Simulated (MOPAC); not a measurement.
# PM6-D3H4 run of C7H12 (1-ethyl-1-cyclopentene)

What is the vertical ionisation energy of C7H12 (1-ethyl-1-cyclopentene) at PM6-D3H4? 

The calculation is run with MOPAC 23.2.5.

3 further runs of the same task are left out: 1 that didn't finish, 2 set aside as unsound or not needed.

## 1. The system as given

The species is C7H12 (19 atoms), meant as a singlet with charge 0. As SMILES, `CCC1=CCCC1`. Geometry: optimised at PM6-D3H4. This is one conformer, not always the lowest.

Some bond lengths: C1–C2 1.534 Å, C2–C3 1.495 Å, C3–C4 1.343 Å, C4–C5 1.509 Å, C5–C6 1.554 Å, C3–C7 1.515 Å, C6–C7 1.552 Å, C1–H8 1.111 Å, C1–H9 1.113 Å, C1–H10 1.113 Å, C2–H11 1.119 Å, C2–H12 1.117 Å, C4–H13 1.075 Å, C5–H14 1.112 Å, C5–H15 1.112 Å, C6–H16 1.110 Å. Some angles: C1–C2–C3 111.1°, C2–C3–C4 127.2°, C2–C3–C7 120.7°, C4–C3–C7 112.1°, C3–C4–C5 112.2°, C4–C5–C6 104.9°, C5–C6–C7 106.1°, C3–C7–C6 104.8°, C1–C2–H11 109.2°, C1–C2–H12 109.3°.

## 2. The harmonic vibrations at PM6-D3H4

c7h12.mop reads:

```
pm6-d3h4 thermo(200,600,200) singlet force aux(precision=6) threads=1
PM6-D3H4 frequencies
CCC1=CCCC1
C     -2.376567 +1    -0.881441 +1    -0.441694 +1
C     -1.088502 +1    -1.400232 +1     0.209490 +1
C      0.025935 +1    -0.415567 +1     0.057367 +1
C      0.865634 +1    -0.293630 +1    -0.983345 +1
C      1.857902 +1     0.825443 +1    -0.786382 +1
C      1.497369 +1     1.441339 +1     0.593932 +1
C      0.310402 +1     0.604760 +1     1.140719 +1
H     -3.186688 +1    -1.634528 +1    -0.332440 +1
H     -2.200695 +1    -0.686875 +1    -1.523809 +1
H     -2.692830 +1     0.068842 +1     0.042882 +1
H     -0.795454 +1    -2.366366 +1    -0.272508 +1
H     -1.275106 +1    -1.595149 +1     1.293874 +1
H      0.884023 +1    -0.884594 +1    -1.881115 +1
H      2.895678 +1     0.425205 +1    -0.784226 +1
H      1.756223 +1     1.579920 +1    -1.597103 +1
H      1.198809 +1     2.503687 +1     0.476103 +1
H      2.364500 +1     1.381417 +1     1.283538 +1
H      0.587419 +1     0.094877 +1     2.088716 +1
H     -0.583503 +1     1.242331 +1     1.312809 +1
```

Command:

```bash
$ mopac c7h12.mop
```

c7h12.out:

```text
MOPAC v23.2.5
PM6-D3H4 CALCULATION RESULTS

 *  PM6-D3H4   - CORRECT DISPERSION AND HYDROGEN BOND TERMS USING THE D3H4 METHOD
 *  SINGLET    - SPIN STATE DEFINED AS A SINGLET
 *  FORCE      - FORCE CALCULATION SPECIFIED
 *  THREADS=1  - MULTI-THREADING NOT USED
 *  AUX        - OUTPUT AUXILIARY INFORMATION
 *  THERMO     - THERMODYNAMIC QUANTITIES TO BE CALCULATED
pm6-d3h4 thermo(200,600,200) singlet force aux(precision=6) threads=1
 PM6-D3H4 frequencies
 CCC1=CCCC1
   ATOM   CHEMICAL          X               Y               Z
  NUMBER   SYMBOL      (ANGSTROMS)     (ANGSTROMS)     (ANGSTROMS)

     1       C         -2.37656700  *  -0.88144100  *  -0.44169400  *
     2       C         -1.08850200  *  -1.40023200  *   0.20949000  *
     3       C          0.02593500  *  -0.41556700  *   0.05736700  *
[... 15 lines of this table left out ...]
    19       H         -0.58350300  *   1.24233100  *   1.31280900  *

          CARTESIAN COORDINATES

    NO.       ATOM           X           Y           Z

     1         C         -2.3766     -0.8814     -0.4417
     2         C         -1.0885     -1.4002      0.2095
     3         C          0.0259     -0.4156      0.0574
[... 15 lines of this table left out ...]
    19         H         -0.5835      1.2423      1.3128

           Empirical Formula: C7 H12  =    19 atoms

      MOLECULAR POINT GROUP   :   C1

 SINGLET STATE CALCULATION

      RHF CALCULATION, NO. OF DOUBLY OCCUPIED LEVELS = 20

          HEAT OF FORMATION =       1.377825 KCALS/MOLE

          CARTESIAN COORDINATE DERIVATIVES

   NUMBER  ATOM         X            Y            Z

     1       C     -0.004357     0.003078    -0.000840
     2       C      0.009859    -0.026703    -0.000075
     3       C      0.036247     0.009845     0.003795
[... 15 lines of this table left out ...]
    19       H     -0.009694    -0.017767     0.000314

 DIPOLE           X         Y         Z       TOTAL
 POINT-CHG.    -0.104    -0.155     0.389     0.432
 HYBRID        -0.030     0.007     0.033     0.045
 SUM           -0.134    -0.149     0.422     0.467

          GRADIENT NORM =   0.13134

          MOLECULAR WEIGHT =   96.17

          ROTATIONAL CONSTANTS IN CM(-1)

          A =    0.18198273   B =    0.05730296   C =    0.04974001

           PRINCIPAL MOMENTS OF INERTIA IN UNITS OF 10**(-40)*GRAM-CM**2

          A =      153.8209   B =      488.5044   C =      562.7814

          ORIENTATION OF MOLECULE IN FORCE CALCULATION

    NO.       ATOM         X         Y         Z

     1          C      -1.9846   -1.8007   -0.0759
     2          C      -0.4508   -1.8007   -0.0759
     3          C       0.0874   -0.4061   -0.0759
[... 15 lines of this table left out ...]
    19          H      -0.4521    0.3488    1.8825

    FIRST DERIVATIVES WILL BE USED IN THE CALCULATION OF SECOND DERIVATIVES

          ESTIMATED TIME TO COMPLETE CALCULATION =        1.78 SECONDS

    FOR POINT-GROUP C1   THERE ARE   1 UNIQUE SYMMETRY FUNCTIONS.

 STEP:   1 TIME =     0.02 SECS, INTEGRAL =      0.02 TIME LEFT: 172799.97
 STEP:   2 TIME =     0.01 SECS, INTEGRAL =      0.02 TIME LEFT: 172799.96
 STEP:   3 TIME =     0.02 SECS, INTEGRAL =      0.04 TIME LEFT: 172799.95
 STEP:   4 TIME =     0.01 SECS, INTEGRAL =      0.05 TIME LEFT: 172799.94
 STEP:   5 TIME =     0.01 SECS, INTEGRAL =      0.05 TIME LEFT: 172799.93
 STEP:   6 TIME =     0.02 SECS, INTEGRAL =      0.07 TIME LEFT: 172799.91
 STEP:   7 TIME =     0.01 SECS, INTEGRAL =      0.08 TIME LEFT: 172799.91
 STEP:   8 TIME =     0.01 SECS, INTEGRAL =      0.09 TIME LEFT: 172799.90
 STEP:   9 TIME =     0.02 SECS, INTEGRAL =      0.10 TIME LEFT: 172799.88
 STEP:  10 TIME =     0.02 SECS, INTEGRAL =      0.12 TIME LEFT: 172799.87
 STEP:  11 TIME =     0.01 SECS, INTEGRAL =      0.12 TIME LEFT: 172799.86
 STEP:  12 TIME =     0.02 SECS, INTEGRAL =      0.14 TIME LEFT: 172799.84
 STEP:  13 TIME =     0.02 SECS, INTEGRAL =      0.16 TIME LEFT: 172799.83
 STEP:  14 TIME =     0.01 SECS, INTEGRAL =      0.16 TIME LEFT: 172799.82
 STEP:  15 TIME =     0.01 SECS, INTEGRAL =      0.17 TIME LEFT: 172799.81
 STEP:  16 TIME =     0.02 SECS, INTEGRAL =      0.19 TIME LEFT: 172799.80
 STEP:  17 TIME =     0.01 SECS, INTEGRAL =      0.20 TIME LEFT: 172799.79
 STEP:  18 TIME =     0.02 SECS, INTEGRAL =      0.21 TIME LEFT: 172799.77
 STEP:  19 TIME =     0.01 SECS, INTEGRAL =      0.22 TIME LEFT: 172799.77
 STEP:  20 TIME =     0.01 SECS, INTEGRAL =      0.23 TIME LEFT: 172799.76
 STEP:  21 TIME =     0.02 SECS, INTEGRAL =      0.24 TIME LEFT: 172799.74
 STEP:  22 TIME =     0.01 SECS, INTEGRAL =      0.25 TIME LEFT: 172799.73
 STEP:  23 TIME =     0.02 SECS, INTEGRAL =      0.27 TIME LEFT: 172799.72
 STEP:  24 TIME =     0.01 SECS, INTEGRAL =      0.27 TIME LEFT: 172799.71
 STEP:  25 TIME =     0.02 SECS, INTEGRAL =      0.29 TIME LEFT: 172799.70
 STEP:  26 TIME =     0.01 SECS, INTEGRAL =      0.30 TIME LEFT: 172799.69
 STEP:  27 TIME =     0.02 SECS, INTEGRAL =      0.31 TIME LEFT: 172799.67
 STEP:  28 TIME =     0.01 SECS, INTEGRAL =      0.32 TIME LEFT: 172799.66
 STEP:  29 TIME =     0.01 SECS, INTEGRAL =      0.33 TIME LEFT: 172799.66
 STEP:  30 TIME =     0.01 SECS, INTEGRAL =      0.34 TIME LEFT: 172799.65
 STEP:  31 TIME =     0.01 SECS, INTEGRAL =      0.34 TIME LEFT: 172799.64
 STEP:  32 TIME =     0.01 SECS, INTEGRAL =      0.35 TIME LEFT: 172799.63
 STEP:  33 TIME =     0.01 SECS, INTEGRAL =      0.36 TIME LEFT: 172799.62
 STEP:  34 TIME =     0.01 SECS, INTEGRAL =      0.37 TIME LEFT: 172799.62
 STEP:  35 TIME =     0.01 SECS, INTEGRAL =      0.38 TIME LEFT: 172799.61
 STEP:  36 TIME =     0.02 SECS, INTEGRAL =      0.39 TIME LEFT: 172799.59
[... 58 lines left out ...]
          HEAT OF FORMATION =       1.377825 KCALS/MOLE
[... 75 lines left out ...]
           MASS-WEIGHTED COORDINATE ANALYSIS (NORMAL COORDINATES)
[... 75 lines left out ...]
 TRANSITION DIPOLE   0.0224         C  1 -- H  9         +10.6% (999.0%)     97.6%
[... 7 lines left out ...]
 TRANSITION DIPOLE   0.0231         C  6 -- H 16         +12.9% (572.9%)     92.4%
[... 7 lines left out ...]
 TRANSITION DIPOLE   0.0293         C  1 -- H  9         +26.7% (389.5%)      3.9%
[... 7 lines left out ...]
 TRANSITION DIPOLE   0.1578         C  1 -- C  2         +11.5% (275.6%)      0.0%
[... 7 lines left out ...]
 TRANSITION DIPOLE   0.0506         C  1 -- H 10         +11.3% (148.3%)      2.5%
[... 7 lines left out ...]
 TRANSITION DIPOLE   0.1207         C  3 -- C  7         +10.4% (153.0%)      0.1%
[... 7 lines left out ...]
 TRANSITION DIPOLE   0.3069         C  3 -- C  4         +13.2% ( 92.9%)      0.0%
[... 7 lines left out ...]
 TRANSITION DIPOLE   0.1991         C  3 -- C  7         +10.7% ( 89.8%)      1.8%
[... 7 lines left out ...]
 TRANSITION DIPOLE   0.0520         C  5 -- C  6         +15.4% (103.8%)      0.2%
[... 7 lines left out ...]
 TRANSITION DIPOLE   0.6024         C  6 -- H 16         +18.7% ( 67.5%)      6.1%
[... 7 lines left out ...]
 TRANSITION DIPOLE   0.3712         C  2 -- H 12         +20.6% ( 69.1%)     11.0%
[... 7 lines left out ...]
 TRANSITION DIPOLE   0.2428         C  7 -- H 19          +8.3% ( 40.9%)      5.2%
[... 7 lines left out ...]
 TRANSITION DIPOLE   0.3063         C  7 -- H 18         +12.3% ( 48.9%)     13.4%
[... 7 lines left out ...]
 TRANSITION DIPOLE   0.4753         C  4 -- C  5          +9.6% ( 57.9%)      2.5%
[... 7 lines left out ...]
 TRANSITION DIPOLE   0.1595         C  5 -- C  6          +9.5% ( 42.0%)      0.3%
[... 7 lines left out ...]
 TRANSITION DIPOLE   0.2046         C  5 -- C  6          +8.7% ( 43.0%)     78.6%
[... 7 lines left out ...]
 TRANSITION DIPOLE   0.3818         C  6 -- C  7         +15.6% ( 64.2%)     57.2%
[... 7 lines left out ...]
 TRANSITION DIPOLE   0.3781         C  1 -- H  9         +12.2% ( 49.6%)     11.9%
[... 7 lines left out ...]
 TRANSITION DIPOLE   0.0795         C  5 -- H 15         +20.3% ( 48.2%)      0.0%
[... 7 lines left out ...]
 TRANSITION DIPOLE   0.3430         C  4 -- H 13          +9.5% ( 45.0%)      7.6%
[... 7 lines left out ...]
 TRANSITION DIPOLE   0.0472         C  6 -- H 16         +34.3% ( 64.2%)      0.0%
[... 7 lines left out ...]
 TRANSITION DIPOLE   0.0459         C  7 -- H 19         +14.3% ( 44.6%)      5.1%
[... 7 lines left out ...]
 TRANSITION DIPOLE   0.1218         C  2 -- H 11         +14.0% ( 56.8%)     87.6%
[... 8 lines left out ...]
 TRANSITION DIPOLE   0.0489         C  1 -- C  2         +18.3% ( 55.4%)     63.3%
[... 7 lines left out ...]
 TRANSITION DIPOLE   0.3165         C  6 -- C  7         +16.5% ( 62.6%)     91.0%
[... 7 lines left out ...]
 TRANSITION DIPOLE   0.2134         C  4 -- C  5         +16.6% ( 50.1%)     96.7%
[... 7 lines left out ...]
 TRANSITION DIPOLE   0.2686         C  4 -- C  5         +10.8% ( 38.3%)     50.8%
[... 7 lines left out ...]
 TRANSITION DIPOLE   0.4396         C  7 -- H 18         +15.2% ( 46.3%)      0.1%
[... 7 lines left out ...]
 TRANSITION DIPOLE   0.4102         C  5 -- H 14         +11.8% ( 42.7%)      0.1%
[... 7 lines left out ...]
 TRANSITION DIPOLE   0.3433         C  2 -- H 11         +10.4% ( 41.5%)      0.1%
[... 7 lines left out ...]
 TRANSITION DIPOLE   0.2494         C  2 -- C  3         +15.9% ( 53.2%)     70.2%
[... 7 lines left out ...]
 TRANSITION DIPOLE   0.4674         C  1 -- H  9         +21.0% ( 40.1%)     12.6%
[... 7 lines left out ...]
 TRANSITION DIPOLE   0.4743         C  1 -- H 10         +27.7% ( 49.2%)      2.1%
[... 7 lines left out ...]
 TRANSITION DIPOLE   0.2896         C  7 -- H 18         +12.9% ( 34.9%)      2.1%
[... 7 lines left out ...]
 TRANSITION DIPOLE   0.5979         C  5 -- H 14         +21.6% ( 44.3%)      3.2%
[... 7 lines left out ...]
 TRANSITION DIPOLE   0.2651         C  2 -- H 11         +39.8% ( 59.7%)      3.1%
[... 7 lines left out ...]
 TRANSITION DIPOLE   0.4173         C  6 -- H 16         +30.1% ( 51.0%)      3.2%
[... 7 lines left out ...]
 TRANSITION DIPOLE   0.7266         C  1 -- H 10         +27.6% ( 53.1%)      2.1%
[... 7 lines left out ...]
 TRANSITION DIPOLE   0.5622         C  2 -- C  3         +17.1% ( 60.7%)     52.1%
[... 7 lines left out ...]
 TRANSITION DIPOLE   0.2309         C  6 -- H 17         +19.7% ( 46.6%)     98.1%
[... 5 lines left out ...]
 VIBRATION         41   41A           ATOM PAIR      ENERGY CONTRIBUTION    RADIAL
 FREQUENCY          2641.42         C  2 -- H 11         +38.7% ( 65.1%)     98.2%
 TRANSITION DIPOLE   0.2481         C  2 -- H 12         +36.7% ( 63.4%)     98.0%
 TRAVEL (Ang.)       0.2890         C  1 -- H  9          +6.0% ( 25.6%)     98.4%
 REDUCED MASS        0.3055         C  1 -- H 10          +5.9% ( 25.4%)     98.3%
 EFFECTIVE MASS      1.4407
 FORCE CONSTANT      1.2560

 VIBRATION         42   42A           ATOM PAIR      ENERGY CONTRIBUTION    RADIAL
 FREQUENCY          2655.37         C  7 -- H 18         +25.3% ( 52.5%)     98.2%
 TRANSITION DIPOLE   0.0270         C  7 -- H 19         +24.7% ( 51.9%)     98.1%
 TRAVEL (Ang.)       0.3196         C  5 -- H 14         +23.9% ( 51.0%)     98.2%
 REDUCED MASS        0.2486         C  5 -- H 15         +23.7% ( 50.8%)     98.1%
 EFFECTIVE MASS      1.4640
 FORCE CONSTANT      1.0330

 VIBRATION         43   43A           ATOM PAIR      ENERGY CONTRIBUTION    RADIAL
 FREQUENCY          2673.99         C  1 -- H  8         +51.1% ( 74.2%)     99.1%
 TRANSITION DIPOLE   0.4852         C  1 -- H  9         +31.0% ( 57.7%)     96.3%
 TRAVEL (Ang.)       0.2607         C  6 -- H 16          +3.4% ( 19.1%)     98.0%
 REDUCED MASS        0.3710         C  6 -- H 17          +3.4% ( 19.0%)     97.9%
 EFFECTIVE MASS      1.4513
 FORCE CONSTANT      1.5628

 VIBRATION         44   44A           ATOM PAIR      ENERGY CONTRIBUTION    RADIAL
 FREQUENCY          2674.37         C  6 -- H 16         +19.6% ( 45.9%)     97.9%
 TRANSITION DIPOLE   0.7852         C  6 -- H 17         +19.5% ( 45.8%)     97.9%
 TRAVEL (Ang.)       0.4280         C  1 -- H  9         +15.1% ( 40.2%)     99.4%
 REDUCED MASS        0.1377         C  7 -- H 19          +9.0% ( 31.0%)     98.1%
 EFFECTIVE MASS      1.4868
 FORCE CONSTANT      0.5801

 VIBRATION         45   45A           ATOM PAIR      ENERGY CONTRIBUTION    RADIAL
 FREQUENCY          2675.56         C  1 -- H 10         +49.3% ( 72.8%)     99.5%
 TRANSITION DIPOLE   0.7090         C  1 -- H  9         +13.6% ( 38.2%)     89.0%
 TRAVEL (Ang.)       0.2927         C  1 -- H  8         +12.6% ( 36.8%)     87.9%
 REDUCED MASS        0.2942         C  2 -- H 12          +5.1% ( 23.3%)     97.9%
 EFFECTIVE MASS      1.4628
 FORCE CONSTANT      1.2407

 VIBRATION         46   46A           ATOM PAIR      ENERGY CONTRIBUTION    RADIAL
 FREQUENCY          2773.24         C  2 -- H 12         +49.1% ( 68.2%)     98.1%
 TRANSITION DIPOLE   0.4769         C  2 -- H 11         +46.0% ( 66.0%)     97.7%
 TRAVEL (Ang.)       0.2329         C  4 -- H 13          +3.1% ( 17.0%)    100.0%
 REDUCED MASS        0.4483         C  1 -- H  8          +0.4% (  6.3%)     90.9%
 EFFECTIVE MASS      1.2106
 FORCE CONSTANT      2.0313

 VIBRATION         47   47A           ATOM PAIR      ENERGY CONTRIBUTION    RADIAL
 FREQUENCY          2779.77         C  5 -- H 15         +38.5% ( 60.7%)     97.8%
 TRANSITION DIPOLE   0.1965         C  5 -- H 14         +38.3% ( 60.5%)     97.8%
 TRAVEL (Ang.)       0.2797         C  4 -- H 13         +10.5% ( 31.6%)     99.8%
 REDUCED MASS        0.3102         C  6 -- H 17          +4.9% ( 21.6%)     96.7%
 EFFECTIVE MASS      1.2433
 FORCE CONSTANT      1.4121

 VIBRATION         48   48A           ATOM PAIR      ENERGY CONTRIBUTION    RADIAL
 FREQUENCY          2782.05         C  7 -- H 19         +37.7% ( 59.9%)     97.9%
 TRANSITION DIPOLE   0.6829         C  7 -- H 18         +36.6% ( 59.1%)     97.8%
 TRAVEL (Ang.)       0.2898         C  4 -- H 13          +8.7% ( 28.9%)     99.8%
 REDUCED MASS        0.2886         C  5 -- H 15          +5.1% ( 22.0%)     98.2%
 EFFECTIVE MASS      1.2188
 FORCE CONSTANT      1.3160

 VIBRATION         49   49A           ATOM PAIR      ENERGY CONTRIBUTION    RADIAL
 FREQUENCY          2784.21         C  4 -- H 13         +68.1% ( 82.6%)     99.9%
 TRANSITION DIPOLE   0.6786         C  6 -- H 17         +12.0% ( 34.7%)     98.0%
 TRAVEL (Ang.)       0.2280         C  6 -- H 16         +11.9% ( 34.5%)     97.9%
 REDUCED MASS        0.4661         C  7 -- H 19          +1.4% ( 11.9%)     96.2%
 EFFECTIVE MASS      1.3721
 FORCE CONSTANT      2.1287

 VIBRATION         50   50A           ATOM PAIR      ENERGY CONTRIBUTION    RADIAL
 FREQUENCY          2789.27         C  6 -- H 17         +29.0% ( 52.5%)     98.2%
 TRANSITION DIPOLE   0.2914         C  6 -- H 16         +28.6% ( 52.2%)     98.1%
 TRAVEL (Ang.)       0.3471         C  4 -- H 13         +11.0% ( 32.3%)     99.8%
 REDUCED MASS        0.2006         C  7 -- H 19          +9.7% ( 30.3%)     98.0%
 EFFECTIVE MASS      1.2302
 FORCE CONSTANT      0.9196

 VIBRATION         51   51A           ATOM PAIR      ENERGY CONTRIBUTION    RADIAL
 FREQUENCY          2853.63         C  1 -- H 10         +33.8% ( 54.7%)     97.9%
 TRANSITION DIPOLE   0.3308         C  1 -- H  8         +33.0% ( 54.0%)     97.7%
 TRAVEL (Ang.)       0.2685         C  1 -- H  9         +32.9% ( 53.9%)     97.7%
 REDUCED MASS        0.3277         C  1 -- C  2          +0.2% (  3.9%)    100.0%
 EFFECTIVE MASS      1.0973
 FORCE CONSTANT      1.5724

      SYMMETRY NUMBER FOR POINT-GROUP C1  =  1

          SYSTEM IS A GROUND STATE

 CCC1=CCCC1
 PM6-D3H4 frequencies

          MOLECULE IS NOT LINEAR

          THERE ARE 51 GENUINE VIBRATIONS IN THIS SYSTEM
          THIS THERMODYNAMICS CALCULATION IS LIMITED TO
          MOLECULES WHICH HAVE NO INTERNAL ROTATIONS

                    CALCULATED THERMODYNAMIC PROPERTIES
                                          *
   TEMP. (K)   PARTITION FUNCTION   H.O.F.    ENTHALPY  HEAT CAPACITY ENTROPY
                                   KCAL/MOL   CAL/MOLE    CAL/K/MOL  CAL/K/MOL

 298.00  VIB.     0.1594D+03                  3111.1740    21.9578    20.5178
         ROT.     0.2320D+06                   888.2803     2.9808    27.5315
         INT.     0.3697D+08                  3999.4543    24.9386    48.0494
[... 19 lines of this table left out ...]
         TOT.                       14.917   19018.9554    58.1766   117.8571

   *: NOTE: HEATS OF FORMATION ARE RELATIVE TO THE
            ELEMENTS IN THEIR STANDARD STATE AT 298K
              (=  Standard Enthalpy of Formation).

            Hvib:  Zero-point energy is not included.
                   frequencies of less than zero cm-1 are not included.
            Hrot = (3/2)RT
            Htra = (3/2)RT + pV = (5/2)RT

            Heat capacity is Cp, not Cv

           FORCE CONSTANT IN CARTESIAN COORDINATES (Millidynes/A)

    ATOM   CHEMICAL       X               Y               Z
   NUMBER   SYMBOL  FORCE CONSTANT  FORCE CONSTANT  FORCE CONSTANT

      1       C        6.916883        6.342717        6.228768
      2       C        7.038800        7.547800        6.545557
      3       C        3.763976       10.645666       10.986355
[... 15 lines of this table left out ...]
     19       H        2.882703        0.762437        1.924340

 *                    *
 * JOB ENDED NORMALLY *
 *                    *

 TOTAL JOB TIME:             0.72 SECONDS

 == MOPAC DONE ==
```

Wall time 0.74 s (1 thread of Arm Neoverse N1, shared host).

(Part 1 of 2 ends here.)
